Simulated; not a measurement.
# k/cubic: the cell at several levels of theory

Aim: relax k/cubic (cubic fluorite host) with PBE, r2SCAN and PBEsol and see how far the functionals disagree on the cell. This is a trial cell built on a prototype, not taken from a measured structure, and it needn't be the compound's ground state.

Code: an electronic-structure code. PAW datasets, plane waves, zero pressure. Note: simulated data, non-magnetic, for a generated structure that need not be the stable one.

## (1) The structure to begin with

This is the cell as the run starts from it, not yet at rest; its lengths are not the crystal's.

It is orthorhombic, Cmmm (No. 65); conventional cell a = 6.593 Å, b = 9.323 Å, c = 3.296 Å, 8.44 Å³ an atom. Around Sn lie 8 O at 2.02 Å; around O lie 3 Sn at 2.02 Å and 1 Hf at 2.02 Å; around Hf lie 8 O at 2.02 Å; around O lie 4 Sn at 2.02 Å; around O lie 2 Sn at 2.02 Å and 2 Hf at 2.02 Å.

Structure file:

```
CELL_PARAMETERS angstrom
3.29626 -4.66161 0.00000
3.29626 4.66161 0.00000
0.00000 0.00000 3.29626
ATOMIC_POSITIONS crystal
Sn 0.00000 0.50000 0.00000
O 0.37500 0.12500 0.50000
O 0.12500 0.37500 0.50000
Hf 0.50000 0.50000 0.50000
O 0.87500 0.12500 0.00000
O 0.62500 0.37500 0.00000
Sn 0.00000 0.00000 0.50000
O 0.37500 0.62500 0.00000
O 0.12500 0.87500 0.00000
Sn 0.50000 0.00000 0.00000
O 0.87500 0.62500 0.50000
O 0.62500 0.87500 0.50000
```

## (2) Relaxing with PBE

input.yaml reads:

```yaml
crystal:
  lattice:
    - [3.29625556, -4.66160931, 0.0]
    - [3.29625556, 4.66160931, 0.0]
    - [0.0, 0.0, 3.29625556]
  atoms:
    - { symbol: Sn, position: [0.0, 0.5, 0.0] }
    - { symbol: O, position: [0.375, 0.125, 0.5] }
    - { symbol: O, position: [0.125, 0.375, 0.5] }
    - { symbol: Hf, position: [0.5, 0.5, 0.5] }
    - { symbol: O, position: [0.875, 0.125, 0.0] }
    - { symbol: O, position: [0.625, 0.375, 0.0] }
    - { symbol: Sn, position: [0.0, 0.0, 0.5] }
    - { symbol: O, position: [0.375, 0.625, 0.0] }
    - { symbol: O, position: [0.125, 0.875, 0.0] }
    - { symbol: Sn, position: [0.5, 0.0, 0.0] }
    - { symbol: O, position: [0.875, 0.625, 0.5] }
    - { symbol: O, position: [0.625, 0.875, 0.5] }
kpoints:
  mp_grid: { grid: [4, 4, 8] }
hamiltonian:
  xc: pbe
scf:
  occupations: { method: fermi_dirac, width: 0.02 }
relax:
  f_tol: 0.005
  cell: {}
output:
  write_density: true
  write_potential: true
  elf: true
  volumetric_format: npy
```

Output:

```text
Engine: dft, x86_64-unknown-linux-gnu
Pseudopotentials: kind: paw
Pseudopotential: Sn, paw, valence charge 14, recommended cutoff 420 eV (normal), Sn.paw
Pseudopotential: O, paw, valence charge 6, recommended cutoff 420 eV (normal), O.paw
Pseudopotential: Hf, paw, valence charge 26, recommended cutoff 420 eV (normal), Hf.paw
Functional definition: PBE
  parameter kappa = 0.804
  parameter beta = 0.06672455060314922
  exchange = pbe_x(kappa = kappa, mu = beta*pi^2/3)
  correlation = pbe_c(beta = beta)
Crystal: 12 atoms, lattice volume = 101.300 Å³
Basis set: ecut = 420 eV, 1951 PW (Γ), exchange–correlation on 80×80×48 points (8 copies of the dense FFT grid, shifted against one another)
Bands: 70, of which v1, the nominal top of the filled ones, is band 58 counted from 1 (57 counted from 0)
Symmetry: 8 space group operations
Space group: Cmmm (ITA 65), of the structure as read, at distance tolerance 4.7e-5 Å
k-points: 35 of 128
Non-local potential: Sn, projectors of the file, l = 0: 2, l = 1: 2, l = 2: 2, l = 3: 2
Non-local potential: O, projectors of the file, l = 0: 2, l = 1: 2, l = 2: 1
Non-local potential: Hf, projectors of the file, l = 0: 3, l = 1: 2, l = 2: 2, l = 3: 3
PAW form: soft (Blöchl's): semilocal exchange-correlation on the pseudo side does not see the compensation charge
PAW one-centre angular grid: Sn, 590 points (default); XC on 64 Gauss nodes
PAW one-centre angular grid: O, 110 points (default); XC on 64 Gauss nodes
PAW one-centre angular grid: Hf, 590 points (default); XC on 64 Gauss nodes
Initial density: superposition of atomic densities (neutral atoms: chi_scale 0, normalization atom), corrected by the library's trained network
Initial wavefunctions: pseudopotential atomic-orbital guess
Functional: x = pbe(κ = 0.804, μ = 0.2195149727645171), c = pbe(β = 0.06672455060314922)
SCF iter   1: F=—  HF=-38326.700092 eV  |F-HF|=—  |Δ(HF+E_count)|=         —  Δρ=6.97e-3  dr2=4.32e-2  ethr=1.77e-3  ⟨swp⟩=6.2  Hψ=9784  notcnv=0  defer=12
preconditioner: auto → Resta (q_TF=auto, 2.791 Å⁻¹)  ε∞=4.7  [insulator: Δε(μ)=2.480 eV  Ē_g=20.491 eV  σ=0.020 eV  W_gap=1.00  n_scr=36 (ndim 8)  ℏωp=39.4 eV  f_vac=0.024  D(μ)=0.00/eV (n_scr^D=0)  ε∞_Penn≈4.7]
SCF iter   2: F=—  HF=-38326.689977 eV  |F-HF|=—  |Δ(HF+E_count)|=   1.01e-2  Δρ=3.06e-3  dr2=7.96e-3  ethr=3.73e-5  ⟨swp⟩=2.9  Hψ=4566  notcnv=0  defer=194
SCF iter   3: F=—  HF=-38326.688876 eV  |F-HF|=—  |Δ(HF+E_count)|=   1.10e-3  Δρ=9.49e-4  dr2=9.15e-4  ethr=6.86e-6  ⟨swp⟩=2.0  Hψ=4258  notcnv=0  defer=194
SCF iter   4: F=—  HF=-38326.688998 eV  |F-HF|=—  |Δ(HF+E_count)|=   1.22e-4  Δρ=3.68e-4  dr2=1.21e-4  ethr=7.88e-7  ⟨swp⟩=2.0  Hψ=4271  notcnv=0  defer=194
SCF iter   5: F=—  HF=-38326.688495 eV  |F-HF|=—  |Δ(HF+E_count)|=   5.03e-4  Δρ=1.47e-4  dr2=1.81e-5  ethr=1.04e-7  ⟨swp⟩=2.1  Hψ=4223  notcnv=0  defer=194
SCF iter   6: F=—  HF=-38326.689323 eV  |F-HF|=—  |Δ(HF+E_count)|=   8.28e-4  Δρ=5.91e-5  dr2=3.10e-6  ethr=1.56e-8  ⟨swp⟩=2.0  Hψ=4286  notcnv=0  defer=194
SCF iter   7: F=—  HF=-38326.689324 eV  |F-HF|=—  |Δ(HF+E_count)|=   1.57e-6  Δρ=2.32e-5  dr2=5.32e-7  ethr=2.67e-9  ⟨swp⟩=2.0  Hψ=4263  notcnv=0  defer=194
SCF iter   8: F=-38326.689325 eV  HF=-38326.689325 eV  |F-HF|=2.47e-8  |Δ(HF+E_count)|=   2.65e-7  Δρ=9.55e-6  dr2=8.92e-8  ethr=8.62e-11  ⟨swp⟩=12.2  Hψ=24432  notcnv=0
SCF 1 converged in 8 iterations: F = -38326.689325 eV  dr2 = 8.92e-8
relax step   1: F+E_penalty+E_count = -38326.68932463 eV  Δ(F+E_penalty+E_count) = +0.000e0 eV  max|allowed force component| = 3.892e-1 eV/Å  Δτ_max = 0.0000 Å  P = +113.515 GPa  Ω = 101.300 Å³  (8 SCF iters, dr2 threshold 1.00e-7 eV, accepted)
[... from here on, the SCF cycles and remarks between the steps are left out ...]
relax step   2: F+E_penalty+E_count = -38333.56800966 eV  Δ(F+E_penalty+E_count) = -6.879e0 eV  max|allowed force component| = 1.081e-1 eV/Å  Δτ_max = 0.0070 Å  P = +39.550 GPa  Ω = 116.667 Å³  energy of the carried Pulay correction = -1.047e-1 eV  (9 SCF iters, dr2 threshold 1.20e-6 eV, accepted)
relax step   3: F+E_penalty+E_count = -38335.03518613 eV  Δ(F+E_penalty+E_count) = -1.467e0 eV  max|allowed force component| = 9.199e-2 eV/Å  Δτ_max = 0.0082 Å  P = +9.703 GPa  Ω = 126.983 Å³  energy of the carried Pulay correction = -1.671e-1 eV  (9 SCF iters, dr2 threshold 1.20e-6 eV, accepted)
relax step   4: F+E_penalty+E_count = -38335.14200851 eV  Δ(F+E_penalty+E_count) = -1.068e-1 eV  max|allowed force component| = 5.796e-2 eV/Å  Δτ_max = 0.0046 Å  P = +1.257 GPa  Ω = 130.753 Å³  energy of the carried Pulay correction = -1.886e-1 eV  (8 SCF iters, dr2 threshold 1.20e-6 eV, accepted)
relax step   5: F+E_penalty+E_count = -38335.14187659 eV  Δ(F+E_penalty+E_count) = +1.319e-4 eV  max|allowed force component| = 1.225e-2 eV/Å  Δτ_max = 0.0031 Å  P = -0.014 GPa  Ω = 131.378 Å³  energy of the carried Pulay correction = -1.921e-1 eV  (6 SCF iters, dr2 threshold 1.20e-6 eV, accepted)
relax step   6: F+E_penalty+E_count = -38335.14210035 eV  Δ(F+E_penalty+E_count) = -2.238e-4 eV  max|allowed force component| = 2.609e-2 eV/Å  Δτ_max = 0.0015 Å  P = +0.006 GPa  Ω = 131.362 Å³  energy of the carried Pulay correction = -1.920e-1 eV  (5 SCF iters, dr2 threshold 1.31e-7 eV, accepted)
relax step   7: F+E_penalty+E_count = -38335.14217104 eV  Δ(F+E_penalty+E_count) = -7.069e-5 eV  max|allowed force component| = 7.966e-3 eV/Å  Δτ_max = 0.0019 Å  P = -0.000 GPa  Ω = 131.368 Å³  energy of the carried Pulay correction = -1.920e-1 eV  (5 SCF iters, dr2 threshold 4.25e-8 eV, accepted)
relax step   8: F+E_penalty+E_count = -38335.14218656 eV  Δ(F+E_penalty+E_count) = -1.552e-5 eV  max|allowed force component| = 2.907e-4 eV/Å  Δτ_max = 0.0006 Å  P = +0.000 GPa  Ω = 131.368 Å³  energy of the carried Pulay correction = -1.920e-1 eV  (5 SCF iters, dr2 threshold 3.97e-9 eV, accepted)
relax step   9: F+E_penalty+E_count = -38335.84034661 eV  Δ(F+E_penalty+E_count) = -6.982e-1 eV  max|allowed force component| = 1.630e-2 eV/Å  Δτ_max = 0.0000 Å  P = +6.404 GPa  Ω = 131.368 Å³  stress off target by 6.76e0 GPa  SCF on the basis re-selected at this cell (its energy is not comparable with the rows above)  (10 SCF iters)
relax step  10: F+E_penalty+E_count = -38335.89377406 eV  Δ(F+E_penalty+E_count) = -5.343e-2 eV  max|allowed force component| = 7.389e-3 eV/Å  Δτ_max = 0.0022 Å  P = +1.104 GPa  Ω = 134.584 Å³  energy of the carried Pulay correction = -2.178e-2 eV  (8 SCF iters, dr2 threshold 1.20e-6 eV, accepted)
relax step  11: F+E_penalty+E_count = -38335.89005739 eV  Δ(F+E_penalty+E_count) = +3.717e-3 eV  max|allowed force component| = 2.164e-2 eV/Å  Δτ_max = 0.0015 Å  P = -0.215 GPa  Ω = 135.459 Å³  energy of the carried Pulay correction = -2.835e-2 eV  (6 SCF iters, dr2 threshold 1.20e-6 eV, accepted)
relax step  12: F+E_penalty+E_count = -38335.89121954 eV  Δ(F+E_penalty+E_count) = -1.162e-3 eV  max|allowed force component| = 1.967e-3 eV/Å  Δτ_max = 0.0011 Å  P = -0.007 GPa  Ω = 135.329 Å³  energy of the carried Pulay correction = -2.736e-2 eV  (5 SCF iters, dr2 threshold 2.51e-7 eV, accepted)
relax step  13: F+E_penalty+E_count = -38335.91985343 eV  Δ(F+E_penalty+E_count) = -2.863e-2 eV  max|allowed force component| = 2.338e-3 eV/Å  Δτ_max = 0.0000 Å  P = +0.045 GPa  Ω = 135.329 Å³  stress off target by 1.30e-1 GPa  SCF on the basis re-selected at this cell (its energy is not comparable with the rows above)  (8 SCF iters)
relax step  14: F+E_penalty+E_count = -38335.91977604 eV  Δ(F+E_penalty+E_count) = +7.739e-5 eV  max|allowed force component| = 3.671e-3 eV/Å  Δτ_max = 0.0008 Å  P = -0.002 GPa  Ω = 135.367 Å³  energy of the carried Pulay correction = -2.112e-4 eV  (6 SCF iters, dr2 threshold 4.19e-8 eV, accepted)
relax step  15: F+E_penalty+E_count = -38335.91998531 eV  Δ(F+E_penalty+E_count) = -2.093e-4 eV  max|allowed force component| = 3.634e-3 eV/Å  Δτ_max = 0.0000 Å  P = -0.001 GPa  Ω = 135.367 Å³  stress off target by 4.32e-2 GPa  SCF on the basis re-selected at this cell (its energy is not comparable with the rows above)  (6 SCF iters)
basis re-selected at this cell: Δ(F+E_penalty+E_count) = -2.093e-4 eV, ΔP = +0.000 GPa vs the last step (what re-selecting the basis moved, of the pressure what is left beyond the Pulay correction that the steps carried, after the strain that the cell walked since its last selection, with what the two solves' SCF thresholds leave and, on support functions, any second-order correction that the steps lacked; it is no measure of the basis error at this ecutwfc). This SCF's stress stands 4.32e-2 GPa from its target on what of the cell is left free (relax.cell.stress_tol is 5.00e-2 GPa) and its largest allowed force component is 3.63e-3 eV/Å (relax.f_tol is 5.00e-3 eV/Å): within both
SCF converged after 6 iterations
Free energy (F): -38335.919985 eV
Harris-Foulkes:  -38335.919985 eV  (|F-HF|=1.46e-11)
Internal energy: -38335.919985 eV  (E = F + TS)
E sigma→0 (E₀):  -38335.919985 eV
Fermi energy:    12.492737 eV
--- Per-component energies (eV) ---
  E_band       = -85.335109
  E_kinetic    = 2390.583102
  E_local      = -10314.311460  (includes V_loc(G=0)·N_el)
  E_nonlocal   = -947.267056
  E_hartree    = 5030.461742
  E_xc         = -2029.175780
  E_vxc        = -1299.560296  (∫ρ·V_xc dr)
  E_paw        = -20632.740055  (= ΣΔE_a)
  E_vpaw       = 24.277324  (= ΣTr[D̂ρ^β])
  E_aug_tail   = 0.019471  (compensation charges beyond the density's cutoff)
  E_ewald      = -11833.489949
  E_smearing   = -0.000000  (= −TS)
  E_closure    = 0.000000  (closes the sum)
  Σ components = -38335.919985   (vs F -38335.919985, Δ=0.00e0)
--- Forces (eV/Å), atoms counted from 1 ---
  atom   1  Sn     0.00000000    -0.00000000    -0.00000000
  atom   2  O      0.00144052    -0.00233485    -0.00000000
  atom   3  O      0.00144052     0.00233485    -0.00000000
  atom   4  Hf    -0.00000000     0.00000000     0.00000000
  atom   5  O     -0.00000000    -0.00363369    -0.00000000
  atom   6  O      0.00000000     0.00216590    -0.00000000
  atom   7  Sn    -0.00000000     0.00000000     0.00000000
  atom   8  O     -0.00000000    -0.00216590     0.00000000
  atom   9  O      0.00000000     0.00363369     0.00000000
  atom  10  Sn     0.00000000     0.00000000    -0.00000000
  atom  11  O     -0.00144052    -0.00233485     0.00000000
  atom  12  O     -0.00144052     0.00233485     0.00000000
  max |Σ_I F_I| component: 3.47e-18 eV/Å
--- Stress (GPa, compression-positive) ---
        0.043176       0.000000       0.000000
        0.000000      -0.030463      -0.000000
        0.000000      -0.000000      -0.017149
  P = ⅓ Tr σ = -0.0015 GPa (-0.015 kbar)
--- Band table (eV; the first three rows and the last of 35) ---
  k-point 0: bands = ["-48.9380", "-17.6538", "-17.6465", "-17.5264", "-8.9424", "-8.7549", "-8.7354", "-8.4713", "-8.4680", "-8.4646", "-8.4384", "-8.4135", "-8.4054", "-8.3950", "-8.3543", "-8.3524", "-8.3411", "-8.3315", "-8.3224", "-7.0599", "-5.4725", "-4.9586", "-4.9470", "-4.9022", "-4.6904", "-3.7910", "-3.6278", "1.1658", "1.1702", "1.1839", "1.1872", "1.1965", "1.2042", "1.2540", "4.2615", "6.2700", "7.0538", "7.2043", "7.7155", "8.0872", "8.3229", "8.4327", "8.4733", "8.6466", "8.8809", "9.2406", "9.4088", "9.5919", "9.5993", "9.7308", "9.8052", "9.9302", "11.0853", "11.1587", "11.1721", "11.6854", "11.7656", "12.0496", "12.8643", "14.9229", "16.6179", "17.0444", "17.6102", "19.0305", "19.3557", "19.7446", "19.9740", "20.2142", "20.3139", "20.4337"]
[... 3 lines left out ...]
--- Relaxed structure (12 steps of the walk, 12 accepted, 3 SCFs on fresh bases) ---
  F+E_penalty+E_count = -38335.91998531 eV   max|allowed force component| = 3.634e-3 eV/Å   (the final SCF, on the basis selected at the relaxed cell)
  cell:  # Å, volume = 135.3667 Å³
    - [3.676593407565659, -5.134808329034641, 0.0]
    - [3.676593407565659, 5.134808329034641, 0.0]
    - [0.0, 0.0, 3.5851885190036197]
  atoms:
    - { symbol: Sn, position: [0.0, 0.5, 0.0] }
    - { symbol: O, position: [0.37523882525455166, 0.12675351757953265, 0.5000000000000001] }
    - { symbol: O, position: [0.12675351757953265, 0.37523882525455166, 0.5000000000000001] }
    - { symbol: Hf, position: [0.5, 0.5, 0.5000000000000001] }
    - { symbol: O, position: [0.8741916746436077, 0.1258083253563923, 0.0] }
    - { symbol: O, position: [0.624403032052642, 0.375596967947358, 0.0] }
    - { symbol: Sn, position: [5.190911145528136e-20, -8.053200700371839e-21, 0.5000000000000001] }
    - { symbol: O, position: [0.375596967947358, 0.624403032052642, 0.0] }
    - { symbol: O, position: [0.1258083253563923, 0.8741916746436077, 0.0] }
    - { symbol: Sn, position: [0.5, 0.0, 0.0] }
    - { symbol: O, position: [0.8732464824204672, 0.6247611747454483, 0.5000000000000001] }
    - { symbol: O, position: [0.6247611747454483, 0.8732464824204672, 0.5000000000000001] }
```

Wall time 69 s (1 × NVIDIA H100 80GB HBM3 with 2 threads of AMD EPYC 7R13 (Zen 3), shared host); peak host memory 1.4 GiB.

Step by step:

```csv
step,energy change (meV/atom),largest force (eV/Å),pressure (GPa),volume (Å³/atom)
1,0.0,0.3892,113.51,8.442
2,-573.2,0.1081,39.55,9.722
3,-695.5,0.0920,9.70,10.582
4,-704.4,0.0580,1.26,10.896
5,-704.4,0.0123,-0.01,10.948
6,-704.4,0.0261,0.01,10.947
7,-704.4,0.0080,0.00,10.947
8,-704.4,0.0003,0.00,10.947
9,-762.6,0.0163,6.40,10.947
10,-767.0,0.0074,1.10,11.215
11,-766.7,0.0216,-0.21,11.288
12,-766.8,0.0020,-0.01,11.277
13,-769.2,0.0023,0.04,11.277
14,-769.2,0.0037,0.00,11.281
15,-769.2,0.0036,0.00,11.281
```

Steps 9, 13 solve the same cell on a plane-wave basis chosen anew, so the energy can jump there without a move.

The table lists every geometry solved, with passes on a fresh basis, whose energies don't compare exactly with the rows above.

|  | before | after | change |
| --- | --- | --- | --- |
| a (Å) | 6.593 | 7.353 | +11.54 % |
| b (Å) | 9.323 | 10.270 | +10.15 % |
| c (Å) | 3.296 | 3.585 | +8.77 % |
| volume (Å³/atom) | 8.442 | 11.281 | +33.63 % |
| shortest distance (Å) | 2.019 | 2.201 | +9.05 % |
| space group | Cmmm | Cmmm | same |

Axes a, b and c in the maps are those of this run's conventional cell (a, b, c = 7.353, 10.270, 3.585 Å).

Density in a lattice plane of the grid's cell (edges 7.35 and 10.27 Å, at 0.500 of the third edge), which holds O and Hf and Sn.

Values in e/Å³, 12 rows by 8 columns:
```
 0.94  0.49  4.01  0.53  1.82  0.53  4.01  0.49
 0.05  0.29  3.78  0.30  0.04  0.30  3.78  0.29
 0.02  0.06  0.18  0.06  0.02  0.06  0.18  0.06
 0.04  0.30  3.78  0.29  0.05  0.29  3.78  0.30
 1.82  0.53  4.01  0.49  0.94  0.49  4.01  0.53
35.47  1.29  0.19  0.72 17.00  0.72  0.19  1.29
 1.82  0.53  4.01  0.49  0.94  0.49  4.01  0.53
 0.04  0.30  3.78  0.29  0.05  0.29  3.78  0.30
 0.02  0.06  0.18  0.06  0.02  0.06  0.18  0.06
 0.05  0.29  3.78  0.30  0.04  0.30  3.78  0.29
 0.94  0.49  4.01  0.53  1.82  0.53  4.01  0.49
17.00  0.72  0.19  1.29 35.47  1.29  0.19  0.72
```
Columns run along the first of these edges and rows up along the second, over one cell in 8 and 12 even steps from the bottom left corner. Atoms in the plane (fractional): O at (0.25, 0.88), O at (0.75, 0.38), O at (0.25, 0.12), O at (0.75, 0.62), Hf at (0.00, 0.50), Hf at (0.50, 0.00), Sn at (0.00, 0.00), Sn at (0.50, 0.50), O at (0.25, 0.38), O at (0.75, 0.88), O at (0.25, 0.62), O at (0.75, 0.12).

ELF in the same plane.

Values, 12 rows by 8 columns:
```
0.22 0.41 0.74 0.37 0.46 0.37 0.74 0.41
0.03 0.49 0.74 0.51 0.02 0.51 0.74 0.49
0.01 0.04 0.06 0.04 0.01 0.04 0.06 0.04
0.02 0.51 0.74 0.49 0.03 0.49 0.74 0.51
0.46 0.37 0.74 0.41 0.22 0.41 0.74 0.37
0.74 0.35 0.07 0.20 0.00 0.20 0.07 0.35
0.46 0.37 0.74 0.41 0.22 0.41 0.74 0.37
0.02 0.51 0.74 0.49 0.03 0.49 0.74 0.51
0.01 0.04 0.06 0.04 0.01 0.04 0.06 0.04
0.03 0.49 0.74 0.51 0.02 0.51 0.74 0.49
0.22 0.41 0.74 0.37 0.46 0.37 0.74 0.41
0.00 0.20 0.07 0.35 0.74 0.35 0.07 0.20
```
Columns run along the first of these edges and rows up along the second, over one cell in 8 and 12 even steps from the bottom left corner. Atoms in the plane (fractional): O at (0.25, 0.88), O at (0.75, 0.38), O at (0.25, 0.12), O at (0.75, 0.62), Hf at (0.00, 0.50), Hf at (0.50, 0.00), Sn at (0.00, 0.00), Sn at (0.50, 0.50), O at (0.25, 0.38), O at (0.75, 0.88), O at (0.25, 0.62), O at (0.75, 0.12).

Both are smooth fields of the valence electrons: close to the nuclei they are not physical.

The highest ELF values outside the cores: 0.86 in the shell around O, 0.7 Å from O.

[end of part 1 of 3]
